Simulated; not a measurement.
# LiZr3N2: one candidate of a structure search, part 4 of 4

Aim: relax a trial structure of LiZr3N2 and see where it ends.

DFT PBE, scalar-relativistic, plane waves, PAW.

### 6 Changing settings: ecutrho_ratio 9, mp_grid.shift [0.5, 0.5, 0.5], eigensolver.kind davidson

The input, input.yaml:

```yaml
crystal:
  lattice:
    - [3.4614014141, 0.0, 0.0]
    - [0.0, 3.4614014141, 0.0]
    - [0.0, 0.0, 9.4077182736]
  atoms:
    - { symbol: Li, position: [0.0, 0.0, 0.5] }
    - { symbol: Zr, position: [0.5, 0.5, 0.5], spin: 0.32 }
    - { symbol: Zr, position: [0.5, 0.5, 0.2001145535] }
    - { symbol: Zr, position: [0.5, 0.5, 0.7998854465] }
    - { symbol: "N", position: [0.0, 0.0, 0.0] }
    - { symbol: "N", position: [0.5, 0.5, 0.0] }
basis:
  ecutwfc: 420
  ecutrho_ratio: 9
kpoints:
  mp_grid: { grid: [12, 12, 4], shift: [0.5, 0.5, 0.5] }
hamiltonian:
  xc: pbe
scf:
  occupations: { method: gaussian, width: 0.1 }
  eigensolver: { kind: davidson }
output:
  forces: true
  eigenvalues: true
  stress: true
magnetization:
  spin_polarized: true
```

Run with:

```console
$ dft run input.yaml --threads 1 --pin off --max-ram 2560MiB --backend cpu --events-out ev --progress --plain --runs-dir out
```

The log of the run:

```text
Warning: RAYON_NUM_THREADS=1 ignored (pool sized by the plan → 1); use --threads N
Engine: dft, x86_64-unknown-linux-gnu
Pseudopotentials: kind: paw
Pseudopotential: Li, paw, valence charge 3, recommended cutoff 420 eV (normal), Li.paw
Pseudopotential: Zr, paw, valence charge 12, recommended cutoff 420 eV (normal), Zr.paw
Pseudopotential: N, paw, valence charge 5, recommended cutoff 420 eV (normal), N.paw
Functional definition: PBE
  parameter kappa = 0.804
  parameter beta = 0.06672455060314922
  exchange = pbe_x(kappa = kappa, mu = beta*pi^2/3)
  correlation = pbe_c(beta = beta)
Crystal: 6 atoms, lattice volume = 112.717 Å³
Basis set: ecut = 420 eV, 2187 PW (Γ), exchange–correlation on 72×72×192 points (8 copies of the dense FFT grid, shifted against one another)
Bands: 31, of which v1, the nominal top of the filled ones, is band 25 counted from 1 (24 counted from 0)
Symmetry: 16 space group operations
Space group: P4/mmm (ITA 123), of the structure as read, at distance tolerance 4.8e-5 Å
Magnetic group: BNS 123.339 (UNI 999), of the structure as read, at distance tolerance 4.8e-5 Å
k-points: 42 of 576
Non-local potential: Li, projectors of the file, l = 0: 3, l = 1: 2, l = 2: 1
Non-local potential: Zr, projectors of the file, l = 0: 3, l = 1: 2, l = 2: 2, l = 3: 2
Non-local potential: N, projectors of the file, l = 0: 2, l = 1: 2, l = 2: 1
PAW form: soft (Blöchl's): semilocal exchange-correlation on the pseudo side does not see the compensation charge
PAW one-centre angular grid: Li, 110 points (default); XC on 64 Gauss nodes
PAW one-centre angular grid: Zr, 590 points (default); XC on 64 Gauss nodes
PAW one-centre angular grid: N, 110 points (default); XC on 64 Gauss nodes
Initial density: superposition of atomic densities (chi_scale 0.1, normalization cell, long waves of neutral atoms (reshape's long-wave potential 3.11 eV rms, cloud 2.46 Å wide))
Starting moments: Σ|m| = 0.32 μB on 1 of 6 sites
Initial wavefunctions: pseudopotential atomic-orbital guess
Functional: x = pbe(κ = 0.804, μ = 0.2195149727645171), c = pbe(β = 0.06672455060314922)
SCF iter   1: F=—  HF=-13528.535064 eV  |F-HF|=—  |Δ(HF+E_count)|=         —  Δρ=8.33e-2 (↑8.10e-2 ↓8.33e-2)  dr2=1.98e2  dr2_m=1.03e-2  M=0.038 μB ∫|m|=0.064 μB  β_m=0.30  ethr=1.00e-1  ⟨swp⟩=4.4  Hψ=7794  notcnv=0
Mixer restart at iter 1: flushing history
preconditioner: auto → Kerker (q_TF=auto, 2.375 Å⁻¹)  [metal: Δε(μ)=0.037 eV  Ē_g=5.199 eV  σ=0.100 eV  W_gap=0.21  n_scr=26 (ndim 8)  ℏωp=16.8 eV  f_vac=0.000  D(μ)=3.37/eV (n_scr^D=26)]
spin=Collinear: Kerker preconditioning applied to the charge; magnetization (m = ρ↑ − ρ↓) channel mixes plain (no charge-response kernel on spin).
SCF iter   2: F=—  HF=-13520.576787 eV  |F-HF|=—  |Δ(HF+E_count)|=    7.96e0  Δρ=4.16e-2 (↑3.94e-2 ↓4.16e-2)  dr2=8.26e1  dr2_m=4.51e-3  M=0.063 μB ∫|m|=0.078 μB  β_m=0.43  ethr=1.00e-1  ⟨swp⟩=4.1  Hψ=5782  notcnv=0  defer=12
SCF iter   3: F=—  HF=-13516.619235 eV  |F-HF|=—  |Δ(HF+E_count)|=    3.96e0  Δρ=3.19e-2 (↑3.19e-2 ↓3.15e-2)  dr2=5.72e0  dr2_m=3.77e-4  M=0.172 μB ∫|m|=0.174 μB  β_m=0.59  ethr=1.00e-1  ⟨swp⟩=4.7  Hψ=6022  notcnv=0  defer=20
SCF iter   4: F=—  HF=-13517.499274 eV  |F-HF|=—  |Δ(HF+E_count)|=   8.80e-1  Δρ=3.20e-2 (↑3.20e-2 ↓3.20e-2)  dr2=1.92e1  dr2_m=2.82e-4  M=0.205 μB ∫|m|=0.207 μB  β_m=0.52  ethr=1.17e-2  ⟨swp⟩=5.6  Hψ=7033  notcnv=0  defer=56  recentre
SCF iter   5: F=—  HF=-13516.718019 eV  |F-HF|=—  |Δ(HF+E_count)|=   7.81e-1  Δρ=2.47e-2 (↑2.45e-2 ↓2.47e-2)  dr2=3.54e0  dr2_m=5.95e-4  M=0.213 μB ∫|m|=0.217 μB  β_m=0.64  ethr=1.17e-2  ⟨swp⟩=4.8  Hψ=6702  notcnv=0  defer=4
iter 6 solved again at ethr=5.45e-4 eV; its pass at ethr=7.23e-3 eV (dr2=2.67e-1 eV) is discarded
SCF iter   6: F=—  HF=-13516.510037 eV  |F-HF|=—  |Δ(HF+E_count)|=   2.08e-1  Δρ=3.89e-3 (↑3.89e-3 ↓3.83e-3)  dr2=3.07e-1  dr2_m=1.69e-3  M=0.334 μB ∫|m|=0.343 μB  β_m=0.71  ethr=5.45e-4  ⟨swp⟩=5.5  Hψ=12454  notcnv=0  defer=22
eigensolver tolerance schedule calibrated: the retry pair's looser diagonalisation under-reported the residual by θ = 0.13 (0.12/decade); ethr = c·dr2/N_el runs at the constant in force after the calibration composes with the one it found (an armed cap, an earlier calibration), c = 7.6e-2
SCF iter   7: F=—  HF=-13516.495299 eV  |F-HF|=—  |Δ(HF+E_count)|=   1.47e-2  Δρ=3.82e-3 (↑3.82e-3 ↓2.95e-3)  dr2=1.58e-1  dr2_m=3.08e-3  M=0.494 μB ∫|m|=0.512 μB  β_m=0.70  ethr=4.73e-4  ⟨swp⟩=3.4  Hψ=5678  notcnv=0  defer=8
SCF iter   8: F=—  HF=-13516.499258 eV  |F-HF|=—  |Δ(HF+E_count)|=   3.96e-3  Δρ=2.98e-3 (↑2.41e-3 ↓2.98e-3)  dr2=6.99e-2  dr2_m=2.67e-3  M=0.615 μB ∫|m|=0.643 μB  β_m=0.85  ethr=2.44e-4  ⟨swp⟩=4.2  Hψ=5685  notcnv=0  defer=20
SCF iter   9: F=—  HF=-13516.503653 eV  |F-HF|=—  |Δ(HF+E_count)|=   4.39e-3  Δρ=1.57e-3 (↑1.57e-3 ↓1.29e-3)  dr2=8.36e-3  dr2_m=1.62e-3  M=0.783 μB ∫|m|=0.824 μB  β_m=0.83  ethr=1.08e-4  ⟨swp⟩=3.0  Hψ=5186  notcnv=0  defer=3
SCF iter  10: F=—  HF=-13516.506756 eV  |F-HF|=—  |Δ(HF+E_count)|=   3.10e-3  Δρ=8.72e-4 (↑8.72e-4 ↓7.81e-4)  dr2=8.20e-3  dr2_m=1.66e-4  M=0.912 μB ∫|m|=0.972 μB  β_m=0.86  ethr=1.29e-5  ⟨swp⟩=4.5  Hψ=6384  notcnv=0  defer=3
SCF iter  11: F=—  HF=-13516.506845 eV  |F-HF|=—  |Δ(HF+E_count)|=   8.83e-5  Δρ=2.81e-4 (↑2.57e-4 ↓2.81e-4)  dr2=2.10e-4  dr2_m=4.87e-5  M=0.940 μB ∫|m|=1.009 μB  β_m=0.93  ethr=1.26e-5  ⟨swp⟩=2.7  Hψ=4853  notcnv=0  defer=3
SCF iter  12: F=—  HF=-13516.506976 eV  |F-HF|=—  |Δ(HF+E_count)|=   1.32e-4  Δρ=2.11e-4 (↑1.84e-4 ↓2.11e-4)  dr2=2.22e-5  dr2_m=3.67e-5  M=0.934 μB ∫|m|=1.004 μB  β_m=0.96  ethr=3.24e-7  ⟨swp⟩=5.2  Hψ=7033  notcnv=0  defer=1
SCF iter  13: F=—  HF=-13516.507080 eV  |F-HF|=—  |Δ(HF+E_count)|=   1.04e-4  Δρ=1.23e-4 (↑1.12e-4 ↓1.23e-4)  dr2=7.20e-5  dr2_m=9.78e-6  M=0.958 μB ∫|m|=1.037 μB  β_m=0.96  ethr=3.42e-8  ⟨swp⟩=5.9  Hψ=8485  notcnv=0
SCF iter  14: F=—  HF=-13516.507095 eV  |F-HF|=—  |Δ(HF+E_count)|=   1.45e-5  Δρ=8.39e-5 (↑8.39e-5 ↓7.70e-5)  dr2=7.70e-5  dr2_m=2.47e-6  M=0.958 μB ∫|m|=1.038 μB  β_m=0.90  ethr=3.42e-8  ⟨swp⟩=4.5  Hψ=6678  notcnv=0
SCF iter  15: F=—  HF=-13516.507095 eV  |F-HF|=—  |Δ(HF+E_count)|=   8.81e-7  Δρ=4.59e-5 (↑4.59e-5 ↓2.13e-5)  dr2=6.36e-6  dr2_m=4.12e-7  M=0.956 μB ∫|m|=1.038 μB  β_m=0.88  ethr=3.42e-8  ⟨swp⟩=4.0  Hψ=6040  notcnv=0
SCF iter  16: F=—  HF=-13516.507095 eV  |F-HF|=—  |Δ(HF+E_count)|=   5.48e-8  Δρ=3.56e-5 (↑9.12e-6 ↓3.56e-5)  dr2=4.96e-6  dr2_m=2.66e-7  M=0.954 μB ∫|m|=1.036 μB  β_m=0.88  ethr=9.80e-9  ⟨swp⟩=4.1  Hψ=5851  notcnv=0
SCF iter  17: F=—  HF=-13516.507096 eV  |F-HF|=—  |Δ(HF+E_count)|=   1.35e-7  Δρ=1.31e-5 (↑1.01e-5 ↓1.31e-5)  dr2=4.35e-7  dr2_m=1.17e-7  M=0.954 μB ∫|m|=1.037 μB  β_m=0.94  ethr=7.65e-9  ⟨swp⟩=2.6  Hψ=4836  notcnv=0  defer=1
SCF iter  18: F=—  HF=-13516.507096 eV  |F-HF|=—  |Δ(HF+E_count)|=   2.42e-7  Δρ=6.15e-6 (↑6.15e-6 ↓5.87e-6)  dr2=1.33e-8  dr2_m=3.36e-8  M=0.954 μB ∫|m|=1.038 μB  β_m=0.97  ethr=6.70e-10  ⟨swp⟩=4.6  Hψ=6180  notcnv=0  defer=1
SCF iter  19: F=—  HF=-13516.507096 eV  |F-HF|=—  |Δ(HF+E_count)|=   6.26e-8  Δρ=3.24e-6 (↑3.24e-6 ↓2.16e-6)  dr2=5.54e-9  dr2_m=6.98e-9  M=0.954 μB ∫|m|=1.039 μB  β_m=0.98  ethr=2.05e-11  ⟨swp⟩=5.7  Hψ=8011  notcnv=0
SCF iter  20: F=—  HF=-13516.507096 eV  |F-HF|=—  |Δ(HF+E_count)|=   2.12e-8  Δρ=8.82e-7 (↑8.82e-7 ↓8.19e-7)  dr2=7.49e-9  dr2_m=4.74e-10  M=0.954 μB ∫|m|=1.039 μB  β_m=0.99  ethr=8.54e-12  ⟨swp⟩=5.8  Hψ=7639  notcnv=0
SCF iter  21: F=-13516.507096 eV  HF=-13516.507096 eV  |F-HF|=1.78e-10  |Δ(HF+E_count)|=   1.51e-9  Δρ=3.55e-7 (↑3.15e-7 ↓3.55e-7)  dr2=3.98e-11  dr2_m=1.07e-10  M=0.954 μB ∫|m|=1.039 μB  ethr=8.54e-12  ⟨swp⟩=4.3  Hψ=5854  notcnv=0
SCF 1 converged in 21 iterations: F = -13516.507096 eV  dr2 = 3.98e-11
  Residual-converged pass: ⟨swp⟩=2.0  Hψ=3043  notcnv=0  max |occ|·‖R‖ = 6.6e-6 eV (tolerance 6.7e-6 eV)  dr2=4.15e-11  dr2_m=1.07e-10  dr2_onsite=1.60e-11  max |Δocc| = 1.1e-10
SCF converged after 21 iterations
Magnetization: 0.9537 μB (24.9768 up, 24.0232 down)
Absolute magnetization: 1.0396 μB (∫|ρ↑−ρ↓|, with the PAW one-centre terms)
Spin contamination: 0.0708 ħ² per cell (⟨S²⟩ above its minimum at these occupations)
Per-site moments (μB) at R_I (Å): [(0.06943968158518544, 1.0096269200815111), (0.35681183837865743, 1.0096269200815111), (0.025966359033932903, 0.7765813034822926), (0.02596635903393288, 0.7765813034822926), (-0.024610582610373726, 1.0096269200815111), (-0.005852945909869183, 0.7765813034822926)]
Free energy (F): -13516.507096 eV
Harris-Foulkes:  -13516.507096 eV  (|F-HF|=1.78e-10)
Internal energy: -13516.479784 eV  (E = F + TS)
E sigma→0 (E₀):  -13516.493440 eV
Entropy (-TS):   -0.027312 eV (-4.552 meV/atom)
Fermi energy:    9.371328 eV
--- Per-component energies (eV) ---
  E_band       = -508.063515
  E_kinetic    = 1266.848983
  E_local      = -2935.229088  (includes V_loc(G=0)·N_el)
  E_nonlocal   = 304.133003
  E_hartree    = 938.249844
  E_xc         = -609.199056
  E_vxc        = -730.328233  (∫ρ·V_xc dr)
  E_paw        = -9135.991164  (= ΣΔE_a)
  E_vpaw       = -289.987918  (= ΣTr[D̂ρ^β])
  E_aug_tail   = -0.000014  (compensation charges beyond the density's cutoff)
  E_ewald      = -3345.292293
  E_smearing   = -0.027312  (= −TS)
  E_closure    = 0.000000  (closes the sum)
  Σ components = -13516.507096   (vs F -13516.507096, Δ=0.00e0)
--- Forces (eV/Å), atoms counted from 1 ---
  atom   1  Li     0.00000000     0.00000000     0.00000000
  atom   2  Zr     0.00000000     0.00000000     0.00000000
  atom   3  Zr     0.00000000     0.00000000     0.01857497
  atom   4  Zr     0.00000000     0.00000000    -0.01857497
  atom   5  N     -0.00000000    -0.00000000     0.00000000
  atom   6  N      0.00000000     0.00000000     0.00000000
  max |Σ_I F_I| component: 4.43e-29 eV/Å
--- Stress (GPa, compression-positive) ---
        0.085326       0.000000       0.000000
        0.000000       0.085326       0.000000
        0.000000       0.000000      -0.256506
  P = ⅓ Tr σ = -0.0286 GPa (-0.286 kbar)
--- Band table (eV; the first three rows and the last of 84) ---
  k-point 0 ↑: bands = ["-39.8488", "-39.8316", "-39.4994", "-36.7014", "-18.5149", "-18.2766", "-17.7486", "-17.7483", "-17.7268", "-17.7265", "-17.4609", "-17.4598", "-17.4006", "-5.0772", "-1.8768", "4.8820", "5.5683", "5.7179", "5.8379", "5.9735", "8.0675", "8.0834", "8.6357", "8.9392", "8.9832", "9.2006", "10.1322", "10.1555", "10.3817", "10.3945", "11.6971"]
  k-point 1 ↑: bands = ["-39.8460", "-39.8346", "-39.4993", "-36.7014", "-18.5978", "-18.1443", "-17.7425", "-17.7422", "-17.7333", "-17.7329", "-17.4605", "-17.4594", "-17.4520", "-5.0662", "-1.8674", "4.4952", "5.7102", "5.7340", "5.8102", "6.4141", "7.2366", "8.1036", "8.8319", "9.0143", "9.2888", "9.6807", "10.0980", "10.3051", "10.8032", "10.8403", "11.5182"]
  k-point 2 ↑: bands = ["-39.8465", "-39.8294", "-39.4952", "-36.7039", "-18.5108", "-18.2728", "-17.7799", "-17.7570", "-17.7458", "-17.7241", "-17.4906", "-17.4568", "-17.3980", "-4.9904", "-2.0058", "4.9758", "5.6077", "5.7462", "6.0104", "6.1165", "8.0342", "8.1573", "8.6477", "8.7594", "9.0715", "9.3973", "9.9302", "10.1689", "10.3241", "10.6070", "11.2325"]
  k-point 41 ↓: bands = ["-39.7675", "-39.7629", "-39.1532", "-36.6644", "-18.3651", "-18.0267", "-17.9055", "-17.9052", "-17.8962", "-17.8960", "-17.3871", "-17.3860", "-17.0396", "-3.6514", "-3.0452", "4.0936", "4.1588", "5.3695", "6.8061", "8.4027", "8.5054", "8.6321", "9.1925", "9.4478", "9.4723", "10.8340", "10.9721", "11.0324", "11.0630", "12.0763", "12.1154"]
```

It took 1.8 min on 1 thread of Intel Xeon at 2.50GHz (Skylake/Cascade Lake), shared host; peak memory 0.66 GiB.

```tsv
run	ending	energy change	pressure (GPa)	gap (eV)	abs. moment (μB)	force (eV/Å)	cycles	time
step 5	converged	0	0.0	0.00	1.06	0.00	-	12 min
variant	converged	-1.6 meV/atom	0.0	0.00	1.04	0.02	21	1.8 min
```

Changing the numerical grids, k-point mesh and solver moves the energy by -1.6 meV/atom. The mesh and an integration grid changed together, so this run can't say which moved the energy.

### 7 Outcome

The summary covers parts 1 to 4. Changes of volume or cell count from the first structure of part 1.

| quantity | value |
| --- | --- |
| symmetry at the end (tolerance 0.05 Å) | space group P4/mmm (No. 123) |
| conventional cell | a = 3.461 Å, b = 3.461 Å, c = 9.408 Å, α = 90.00°, β = 90.00°, γ = 90.00° |
| volume | 18.79 Å³/atom |
| energy over the elements (uncorrected; H, N, O, F and Cl as molecules) | +1.29 eV/atom |
| gap on the mesh | none (metal) |
| total moment | 0.96 μB/cell |

The space group P4/mmm (No. 123) is kept, and the volume per atom grows by 29.3 % from the first guess. The formation energy is positive, so the separate elements lie lower. No finished test with a distortion of lower symmetry is shown, so the end may be a saddle point. Where forces pass 15 eV/Å atoms stand far too close, the PAW spheres overlap strongly and those numbers are rough. Other magnetic orders were not searched.
